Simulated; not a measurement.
# Re2B3: a trial structure relaxed, part 2 of 2

Aim: relax Re2B3 from this start, A-type sesquioxide type (P-3m1, No. 164), and see where it ends.

DFT PBE, scalar-relativistic, plane waves, PAW.

**4. Relaxing cell and atoms**

input.yaml

```yaml
crystal:
  lattice:
    - [3.7742286721, 0.0, 0.0]
    - [-1.8871143361, 3.2685779097, 0.0]
    - [0.0, 0.0, 4.3139525393]
  atoms:
    - { symbol: Re, position: [0.3333333333, 0.6666666667, 0.2250706186] }
    - { symbol: Re, position: [0.6666666667, 0.3333333333, 0.7749293814] }
    - { symbol: B, position: [0.0, 0.0, 0.0] }
    - { symbol: B, position: [0.3333333333, 0.6666666667, 0.7209196802] }
    - { symbol: B, position: [0.6666666667, 0.3333333333, 0.2790803198] }
basis:
  ecutwfc: 420
kpoints:
  mp_grid: { grid: [12, 12, 10] }
hamiltonian:
  xc: pbe
scf:
  occupations: { method: gaussian, width: 0.1 }
output:
  forces: true
  stress: true
  eigenvalues: true
relax:
  adjacent_minimum: "off"
  f_tol: 0.01
  max_steps: 80
  cell: { stress_tol: 0.05 }
```

Run with:

```sh
dft run input.yaml --threads 1 --pin off --max-ram 2560MiB --backend cpu --events-out ev --progress --plain --runs-dir out
```

The log of the run:

```text
Warning: RAYON_NUM_THREADS=1 ignored (pool sized by the plan → 1); use --threads N
Engine: dft, x86_64-unknown-linux-gnu
Pseudopotentials: kind: paw
Pseudopotential: Re, paw, valence charge 15, recommended cutoff 420 eV (normal), Re.paw
Pseudopotential: B, paw, valence charge 3, recommended cutoff 420 eV (normal), B.paw
Functional definition: PBE
  parameter kappa = 0.804
  parameter beta = 0.06672455060314922
  exchange = pbe_x(kappa = kappa, mu = beta*pi^2/3)
  correlation = pbe_c(beta = beta)
Crystal: 5 atoms, lattice volume = 53.218 Å³
Basis set: ecut = 420 eV, 1035 PW (Γ), exchange–correlation on 54×54×60 points (8 copies of the dense FFT grid, shifted against one another)
Bands: 25, of which v1, the nominal top of the filled ones, is band 20 counted from 1 (19 counted from 0)
Symmetry: 12 space group operations
Space group: P-3m1 (ITA 164), of the structure as read, at distance tolerance 3.8e-5 Å
k-points: 162 of 1440
Non-local potential: Re, projectors of the file, l = 0: 3, l = 1: 2, l = 2: 2, l = 3: 1
Non-local potential: B, projectors of the file, l = 0: 2, l = 1: 2, l = 2: 1
PAW form: soft (Blöchl's): semilocal exchange-correlation on the pseudo side does not see the compensation charge
PAW one-centre angular grid: Re, 590 points (default); XC on 64 Gauss nodes
PAW one-centre angular grid: B, 110 points (default); XC on 64 Gauss nodes
Initial density: superposition of atomic densities (neutral atoms: chi_scale 0, normalization atom), corrected by the library's trained network
Initial wavefunctions: pseudopotential atomic-orbital guess
Functional: x = pbe(κ = 0.804, μ = 0.2195149727645171), c = pbe(β = 0.06672455060314922)
SCF iter   1: F=—  HF=-22201.463562 eV  |F-HF|=—  |Δ(HF+E_count)|=         —  Δρ=1.09e-2  dr2=4.61e-2  ethr=1.77e-3  ⟨swp⟩=5.9  Hψ=17459  notcnv=0
preconditioner: auto → Kerker (q_TF=auto, 2.591 Å⁻¹)  [metal: Δε(μ)=0.018 eV  Ē_g=7.287 eV  σ=0.100 eV  W_gap=0.10  n_scr=20 (ndim 8)  ℏωp=24.4 eV  f_vac=0.003  D(μ)=1.64/eV (n_scr^D=8)]
SCF iter   2: F=—  HF=-22201.456798 eV  |F-HF|=—  |Δ(HF+E_count)|=   6.76e-3  Δρ=5.54e-3  dr2=1.13e-2  ethr=1.18e-4  ⟨swp⟩=1.0  Hψ=5348  notcnv=0
SCF iter   3: F=—  HF=-22201.455736 eV  |F-HF|=—  |Δ(HF+E_count)|=   1.06e-3  Δρ=6.06e-4  dr2=9.11e-5  ethr=2.89e-5  ⟨swp⟩=2.3  Hψ=6151  notcnv=0
SCF iter   4: F=—  HF=-22201.455858 eV  |F-HF|=—  |Δ(HF+E_count)|=   1.22e-4  Δρ=1.11e-4  dr2=5.10e-6  ethr=2.34e-7  ⟨swp⟩=2.1  Hψ=5930  notcnv=0
SCF iter   5: F=—  HF=-22201.455866 eV  |F-HF|=—  |Δ(HF+E_count)|=   8.21e-6  Δρ=2.99e-5  dr2=4.29e-7  ethr=1.31e-8  ⟨swp⟩=2.2  Hψ=6427  notcnv=0
SCF iter   6: F=-22201.455867 eV  HF=-22201.455867 eV  |F-HF|=2.05e-8  |Δ(HF+E_count)|=   6.74e-7  Δρ=8.82e-6  dr2=6.82e-8  ethr=2.56e-10  ⟨swp⟩=7.9  Hψ=17187  notcnv=0
SCF 1 converged in 6 iterations: F = -22201.455867 eV  dr2 = 6.82e-8
relax step   1: F+E_penalty+E_count = -22201.45586692 eV  Δ(F+E_penalty+E_count) = +0.000e0 eV  max|allowed force component| = 4.311e-2 eV/Å  Δτ_max = 0.0000 Å  P = +0.414 GPa  Ω = 53.218 Å³  (6 SCF iters, dr2 threshold 1.00e-7 eV, accepted)
Crystal: 5 atoms, lattice volume = 53.341 Å³
Initial density: handed on by an earlier stage of this run
Initial wavefunctions: those handed on with the density
iter 1 solved again at ethr=5.49e-7 eV; its pass at ethr=3.10e-3 eV (dr2=2.14e-4 eV) is discarded
SCF iter   1: F=—  HF=-22201.456943 eV  |F-HF|=—  |Δ(HF+E_count)|=         —  Δρ=7.34e-4  dr2=2.53e-4  ethr=5.49e-7  ⟨swp⟩=3.1  Hψ=21591  notcnv=0
preconditioner: auto → Kerker (q_TF=auto, 2.590 Å⁻¹)  [metal: Δε(μ)=0.028 eV  Ē_g=7.275 eV  σ=0.100 eV  W_gap=0.16  n_scr=20 (ndim 8)  ℏωp=24.4 eV  f_vac=0.000  D(μ)=1.66/eV (n_scr^D=8)]
SCF iter   2: F=—  HF=-22201.456907 eV  |F-HF|=—  |Δ(HF+E_count)|=   3.64e-5  Δρ=4.26e-4  dr2=8.46e-5  ethr=5.49e-7  ⟨swp⟩=1.0  Hψ=4050  notcnv=0
SCF iter   3: F=—  HF=-22201.456882 eV  |F-HF|=—  |Δ(HF+E_count)|=   2.45e-5  Δρ=4.28e-5  dr2=1.18e-6  ethr=2.17e-7  ⟨swp⟩=2.1  Hψ=5508  notcnv=0
iter 4 did not close the SCF: its close was put off for the readings that it lacked (scf_convergence_deferred on its scf_iter line)
SCF iter   4: F=-22201.456882 eV  HF=-22201.456882 eV  |F-HF|=2.15e-8  |Δ(HF+E_count)|=   8.62e-8  Δρ=1.57e-5  dr2=2.25e-7  ethr=3.03e-9  ⟨swp⟩=2.2  Hψ=5631  notcnv=0
iter 5 did not close the SCF: its close was put off for the readings that it lacked (scf_convergence_deferred on its scf_iter line)
SCF iter   5: F=-22201.456882 eV  HF=-22201.456882 eV  |F-HF|=6.33e-10  |Δ(HF+E_count)|=   6.11e-8  Δρ=3.96e-6  dr2=1.43e-8  ethr=5.76e-10  ⟨swp⟩=2.0  Hψ=5606  notcnv=0
SCF iter   6: F=-22201.456882 eV  HF=-22201.456882 eV  |F-HF|=2.18e-11  |Δ(HF+E_count)|=   3.51e-9  Δρ=7.00e-7  dr2=1.96e-10  ethr=3.67e-11  ⟨swp⟩=1.7  Hψ=11140  notcnv=0
SCF 2 converged in 6 iterations: F = -22201.456882 eV  dr2 = 1.96e-10
relax step   2: F+E_penalty+E_count = -22201.45688248 eV  Δ(F+E_penalty+E_count) = -1.016e-3 eV  max|allowed force component| = 1.994e-2 eV/Å  Δτ_max = 0.0023 Å  P = -0.150 GPa  Ω = 53.341 Å³  energy of the carried Pulay correction = -1.570e-4 eV  (6 SCF iters, dr2 threshold 5.00e-7 eV, accepted)
Crystal: 5 atoms, lattice volume = 53.309 Å³
iter 1 solved again at ethr=1.39e-7 eV; its pass at ethr=3.10e-3 eV (dr2=5.42e-5 eV) is discarded
SCF iter   1: F=—  HF=-22201.457010 eV  |F-HF|=—  |Δ(HF+E_count)|=         —  Δρ=3.04e-4  dr2=6.12e-5  ethr=1.39e-7  ⟨swp⟩=2.7  Hψ=20506  notcnv=0
preconditioner: auto → Kerker (q_TF=auto, 2.590 Å⁻¹)  [metal: Δε(μ)=0.008 eV  Ē_g=7.281 eV  σ=0.100 eV  W_gap=0.04  n_scr=20 (ndim 8)  ℏωp=24.4 eV  f_vac=0.000  D(μ)=1.65/eV (n_scr^D=8)]
SCF iter   2: F=—  HF=-22201.457008 eV  |F-HF|=—  |Δ(HF+E_count)|=   1.92e-6  Δρ=1.70e-4  dr2=1.95e-5  ethr=1.39e-7  ⟨swp⟩=1.0  Hψ=4060  notcnv=0
SCF iter   3: F=—  HF=-22201.457002 eV  |F-HF|=—  |Δ(HF+E_count)|=   6.34e-6  Δρ=2.02e-5  dr2=5.10e-7  ethr=5.01e-8  ⟨swp⟩=2.0  Hψ=5625  notcnv=0
iter 4 did not close the SCF: its close was put off for the readings that it lacked (scf_convergence_deferred on its scf_iter line)
SCF iter   4: F=-22201.457001 eV  HF=-22201.457001 eV  |F-HF|=1.82e-8  |Δ(HF+E_count)|=   1.66e-7  Δρ=7.31e-6  dr2=4.39e-8  ethr=1.31e-9  ⟨swp⟩=2.0  Hψ=5742  notcnv=0
iter 5 did not close the SCF: its close was put off for the readings that it lacked (scf_convergence_deferred on its scf_iter line)
SCF iter   5: F=-22201.457001 eV  HF=-22201.457001 eV  |F-HF|=2.73e-10  |Δ(HF+E_count)|=   9.18e-9  Δρ=1.69e-6  dr2=2.56e-9  ethr=1.13e-10  ⟨swp⟩=2.0  Hψ=5705  notcnv=0
SCF iter   6: F=-22201.457001 eV  HF=-22201.457001 eV  |F-HF|=9.46e-11  |Δ(HF+E_count)|=  5.86e-10  Δρ=4.32e-7  dr2=9.28e-11  ethr=6.56e-12  ⟨swp⟩=1.0  Hψ=10554  notcnv=0
SCF 3 converged in 6 iterations: F = -22201.457001 eV  dr2 = 9.28e-11
relax step   3: F+E_penalty+E_count = -22201.45700145 eV  Δ(F+E_penalty+E_count) = -1.190e-4 eV  max|allowed force component| = 2.767e-3 eV/Å  Δτ_max = 0.0006 Å  P = +0.069 GPa  Ω = 53.309 Å³  energy of the carried Pulay correction = -1.156e-4 eV  (6 SCF iters, dr2 threshold 5.00e-7 eV, accepted)
Crystal: 5 atoms, lattice volume = 53.321 Å³
iter 1 solved again at ethr=3.76e-9 eV; its pass at ethr=3.10e-3 eV (dr2=1.47e-6 eV) is discarded
SCF iter   1: F=—  HF=-22201.456981 eV  |F-HF|=—  |Δ(HF+E_count)|=         —  Δρ=5.15e-5  dr2=1.53e-6  ethr=3.76e-9  ⟨swp⟩=2.4  Hψ=20427  notcnv=0
preconditioner: auto → Kerker (q_TF=auto, 2.590 Å⁻¹)  [metal: Δε(μ)=0.007 eV  Ē_g=7.279 eV  σ=0.100 eV  W_gap=0.04  n_scr=20 (ndim 8)  ℏωp=24.4 eV  f_vac=0.000  D(μ)=1.65/eV (n_scr^D=8)]
SCF iter   2: F=—  HF=-22201.456991 eV  |F-HF|=—  |Δ(HF+E_count)|=   9.74e-6  Δρ=2.81e-5  dr2=4.65e-7  ethr=3.76e-9  ⟨swp⟩=1.0  Hψ=4051  notcnv=0
iter 3 did not close the SCF: its close was put off for the readings that it lacked (scf_convergence_deferred on its scf_iter line)
SCF iter   3: F=-22201.456990 eV  HF=-22201.456990 eV  |F-HF|=1.36e-8  |Δ(HF+E_count)|=   1.48e-7  Δρ=4.54e-6  dr2=2.48e-8  ethr=1.19e-9  ⟨swp⟩=2.2  Hψ=5620  notcnv=0
iter 4 did not close the SCF: its close was put off for the readings that it lacked (scf_convergence_deferred on its scf_iter line)
SCF iter   4: F=-22201.456990 eV  HF=-22201.456990 eV  |F-HF|=1.75e-10  |Δ(HF+E_count)|=   7.24e-9  Δρ=1.59e-6  dr2=1.98e-9  ethr=6.35e-11  ⟨swp⟩=2.0  Hψ=5661  notcnv=0
iter 5 did not close the SCF: its close was put off for the readings that it lacked (scf_convergence_deferred on its scf_iter line)
SCF iter   5: F=-22201.456990 eV  HF=-22201.456990 eV  |F-HF|=4.00e-11  |Δ(HF+E_count)|=  1.13e-10  Δρ=3.82e-7  dr2=1.26e-10  ethr=5.07e-12  ⟨swp⟩=2.4  Hψ=5749  notcnv=0
SCF iter   6: F=-22201.456990 eV  HF=-22201.456990 eV  |F-HF|=1.82e-11  |Δ(HF+E_count)|=  5.82e-11  Δρ=7.44e-8  dr2=2.93e-12  ethr=1.00e-12  ⟨swp⟩=1.1  Hψ=10233  notcnv=0
SCF 4 converged in 6 iterations: F = -22201.456990 eV  dr2 = 2.93e-12
relax step   4: F+E_penalty+E_count = -22201.45699040 eV  Δ(F+E_penalty+E_count) = +1.105e-5 eV  max|allowed force component| = 2.107e-4 eV/Å  Δτ_max = 0.0002 Å  P = -0.004 GPa  Ω = 53.321 Å³  energy of the carried Pulay correction = -1.314e-4 eV  (6 SCF iters, dr2 threshold 4.08e-8 eV, accepted)
Initial wavefunctions: pseudopotential atomic-orbital guess (no wavefunctions were taken with the density)
iter 1 solved again at ethr=6.86e-8 eV; its pass at ethr=3.10e-3 eV (dr2=2.68e-5 eV) is discarded
SCF iter   1: F=—  HF=-22201.457104 eV  |F-HF|=—  |Δ(HF+E_count)|=         —  Δρ=1.26e-5  dr2=1.09e-8  ethr=6.86e-8  ⟨swp⟩=4.0  Hψ=29775  notcnv=0
SCF iter   2: F=—  HF=-22201.457113 eV  |F-HF|=—  |Δ(HF+E_count)|=   9.02e-6  Δρ=6.52e-6  dr2=2.65e-9  ethr=2.81e-11  ⟨swp⟩=2.9  Hψ=8160  notcnv=0
iter 3 did not close the SCF: its close was put off for the readings that it lacked (scf_convergence_deferred on its scf_iter line)
SCF iter   3: F=-22201.457113 eV  HF=-22201.457113 eV  |F-HF|=5.82e-11  |Δ(HF+E_count)|=   5.66e-9  Δρ=6.00e-7  dr2=3.34e-11  ethr=6.80e-12  ⟨swp⟩=2.1  Hψ=6374  notcnv=0
iter 4 did not close the SCF: its close was put off for the readings that it lacked (scf_convergence_deferred on its scf_iter line)
SCF iter   4: F=-22201.457113 eV  HF=-22201.457113 eV  |F-HF|=3.64e-12  |Δ(HF+E_count)|=  5.82e-11  Δρ=1.06e-7  dr2=2.82e-12  ethr=1.00e-12  ⟨swp⟩=1.0  Hψ=4050  notcnv=0
iter 5 did not close the SCF: its close was put off for the readings that it lacked (scf_convergence_deferred on its scf_iter line)
SCF iter   5: F=-22201.457113 eV  HF=-22201.457113 eV  |F-HF|=3.64e-12  |Δ(HF+E_count)|=  3.64e-12  Δρ=1.18e-8  dr2=5.54e-14  ethr=1.00e-12  ⟨swp⟩=1.0  Hψ=4050  notcnv=0
iter 6 did not close the SCF: its close was put off for the readings that it lacked (scf_convergence_deferred on its scf_iter line)
SCF iter   6: F=-22201.457113 eV  HF=-22201.457113 eV  |F-HF|=7.28e-12  |Δ(HF+E_count)|=    0.00e0  Δρ=3.95e-9  dr2=1.56e-14  ethr=1.00e-12  ⟨swp⟩=1.0  Hψ=4050  notcnv=0
SCF iter   7: F=-22201.457113 eV  HF=-22201.457113 eV  |F-HF|=3.64e-12  |Δ(HF+E_count)|=  3.64e-12  Δρ=1.42e-9  dr2=1.93e-15  ethr=1.00e-12  ⟨swp⟩=2.0  Hψ=10076  notcnv=0
SCF 5 converged in 7 iterations: F = -22201.457113 eV  dr2 = 1.93e-15
relax step   5: F+E_penalty+E_count = -22201.45711349 eV  Δ(F+E_penalty+E_count) = -1.231e-4 eV  max|allowed force component| = 2.125e-4 eV/Å  Δτ_max = 0.0000 Å  P = -0.002 GPa  Ω = 53.321 Å³  stress off target by 8.63e-3 GPa  SCF on the basis re-selected at this cell (its energy is not comparable with the rows above)  (7 SCF iters)
basis re-selected at this cell: Δ(F+E_penalty+E_count) = -1.231e-4 eV, ΔP = +0.002 GPa vs the last step (what re-selecting the basis moved, of the pressure what is left beyond the Pulay correction that the steps carried, after the strain that the cell walked since its last selection, with what the two solves' SCF thresholds leave and, on support functions, any second-order correction that the steps lacked; it is no measure of the basis error at this ecutwfc). This SCF's stress stands 8.63e-3 GPa from its target on what of the cell is left free (relax.cell.stress_tol is 5.00e-2 GPa) and its largest allowed force component is 2.12e-4 eV/Å (relax.f_tol is 1.00e-2 eV/Å): within both
SCF converged after 7 iterations
Free energy (F): -22201.457113 eV
Harris-Foulkes:  -22201.457113 eV  (|F-HF|=3.64e-12)
Internal energy: -22201.448876 eV  (E = F + TS)
E sigma→0 (E₀):  -22201.452995 eV
Entropy (-TS):   -0.008238 eV (-1.648 meV/atom)
Fermi energy:    17.779969 eV
--- Per-component energies (eV) ---
  E_band       = -257.252481
  E_kinetic    = 1225.327294
  E_local      = -2253.674214  (includes V_loc(G=0)·N_el)
  E_nonlocal   = 134.290833
  E_hartree    = 826.280339
  E_xc         = -903.056065
  E_vxc        = -721.095227  (∫ρ·V_xc dr)
  E_paw        = -17553.974162  (= ΣΔE_a)
  E_vpaw       = -294.661694  (= ΣTr[D̂ρ^β])
  E_aug_tail   = -0.000151  (compensation charges beyond the density's cutoff)
  E_ewald      = -3676.642750
  E_smearing   = -0.008238  (= −TS)
  E_closure    = 0.000000  (closes the sum)
  Σ components = -22201.457113   (vs F -22201.457113, Δ=0.00e0)
--- Forces (eV/Å), atoms counted from 1 ---
  atom   1  Re    -0.00000000    -0.00000000    -0.00014143
  atom   2  Re     0.00000000    -0.00000000     0.00014143
  atom   3  B      0.00000000     0.00000000     0.00000000
  atom   4  B      0.00000000     0.00000000     0.00021247
  atom   5  B     -0.00000000     0.00000000    -0.00021247
  max |Σ_I F_I| component: 3.70e-17 eV/Å
--- Stress (GPa, compression-positive) ---
       -0.007570       0.000000       0.000000
        0.000000      -0.007570       0.000000
        0.000000       0.000000       0.008626
  P = ⅓ Tr σ = -0.0022 GPa (-0.022 kbar)
--- Band table (eV; the first three rows and the last of 162) ---
  k-point 0: bands = ["-62.6245", "-62.5887", "-24.9650", "-24.6282", "-24.5692", "-24.5692", "-24.4098", "-24.4098", "4.4358", "8.1708", "11.4141", "11.4141", "12.2896", "12.9924", "12.9924", "14.5376", "14.5376", "16.2684", "17.5224", "17.5224", "18.1267", "19.7089", "20.0438", "21.9325", "21.9325"]
  k-point 1: bands = ["-62.6240", "-62.5892", "-24.9579", "-24.6355", "-24.5665", "-24.5665", "-24.4126", "-24.4126", "4.5234", "8.1801", "11.3343", "11.3343", "12.1436", "12.9127", "12.9127", "14.7090", "14.7090", "15.8210", "17.6937", "17.6937", "18.3789", "18.8434", "21.1740", "21.5400", "21.5400"]
  k-point 2: bands = ["-62.6225", "-62.5908", "-24.9376", "-24.6564", "-24.5588", "-24.5588", "-24.4202", "-24.4202", "4.7775", "8.1697", "11.1560", "11.1560", "11.7915", "12.7061", "12.7061", "15.0336", "15.1874", "15.1874", "17.6929", "18.1039", "18.1039", "19.1377", "20.8660", "20.8660", "22.4727"]
  k-point 161: bands = ["-62.6058", "-62.6058", "-24.8685", "-24.8685", "-24.5854", "-24.4495", "-24.4392", "-24.4392", "8.9591", "9.5238", "9.5238", "10.2951", "10.2951", "12.0855", "13.2507", "13.2507", "14.8303", "14.9012", "17.3961", "17.3961", "18.5626", "19.5977", "19.5977", "19.6308", "23.5719"]
--- Relaxed structure (4 steps of the walk, 4 accepted, 1 SCFs on fresh bases) ---
  F+E_penalty+E_count = -22201.45711349 eV   max|allowed force component| = 2.125e-4 eV/Å   (the final SCF, on the basis selected at the relaxed cell)
  cell:  # Å, volume = 53.3211 Å³
    - [3.7823699747895123, 2.8929893895274958e-11, -1.0747505859909787e-19]
    - [-1.8911849874198101, 3.27562848466476, 5.373752929955191e-20]
    - [-1.2284425302168088e-19, -9.361009003595016e-31, 4.303688768435688]
  atoms:
    - { symbol: Re, position: [0.33333333333333326, 0.6666666666666665, 0.22496233716611044] }
    - { symbol: Re, position: [0.6666666666666667, 0.3333333333333333, 0.7750376628338895] }
    - { symbol: B, position: [1.2276837169874334e-34, -6.628788566923442e-36, -6.283113702622187e-21] }
    - { symbol: B, position: [0.33333333333333326, 0.6666666666666665, 0.7216305840191899] }
    - { symbol: B, position: [0.6666666666666667, 0.3333333333333333, 0.27836941598081] }
```

Wall time 27 s (1 thread of Intel Xeon 6975P-C (Granite Rapids), shared host); peak memory 0.49 GiB.

The steps of the relaxation:

```
step  energy from step 1 (eV/cell)  largest force component (eV/Å)  pressure (GPa)  volume (Å³)
   1                        0.0000                          0.0431            0.41        53.22
   2                       -0.0010                          0.0199           -0.15        53.34
   3                       -0.0011                          0.0028            0.07        53.31
   4                       -0.0011                          0.0002            0.00        53.32
   5                       -0.0012                          0.0002            0.00        53.32
```

Step 1 is the start. Step 5 repeats the geometry before it on a plane-wave basis chosen anew for that cell, so its energy need not be comparable with the rows above.

|  | before | after | change |
| --- | --- | --- | --- |
| a (Å) | 3.774 | 3.782 | +0.2 % |
| b (Å) | 3.774 | 3.782 | +0.2 % |
| c (Å) | 4.314 | 4.304 | -0.2 % |
| volume (Å³/atom) | 10.64 | 10.66 | +0.2 % |
| shortest distance (Å) | 2.139 | 2.138 | -0.1 % |
| space group (0.01 Å) | P-3m1 | P-3m1 | same |

Forces and stress were held to the start's 12 operations: a distortion of lower symmetry was not tested.

**5. Results**

This closing draws on all 2 parts. Changes of volume or cell count from the first structure of part 1.

Formation energies count from the elements, computed with the same settings in runs not shown here.

| quantity | value |
| --- | --- |
| cell | a = 3.782 Å, b = 3.782 Å, c = 4.304 Å, α = 90.00°, β = 90.00°, γ = 120.00° |
| space group | P-3m1 (No. 164) |
| volume | 10.66 Å³/atom |
| gap on the mesh | none (metal) |
| formation energy from the elements | +0.489 eV/atom |

**Reading.** The space group stayed P-3m1, and from the first guess the volume went from 9.41 to 10.66 Å³/atom. The formation energy of +0.49 eV/atom is positive, so the elements lie lower than this structure; another structure of the compound can lie lower. Spin-orbit coupling is left out for Re.
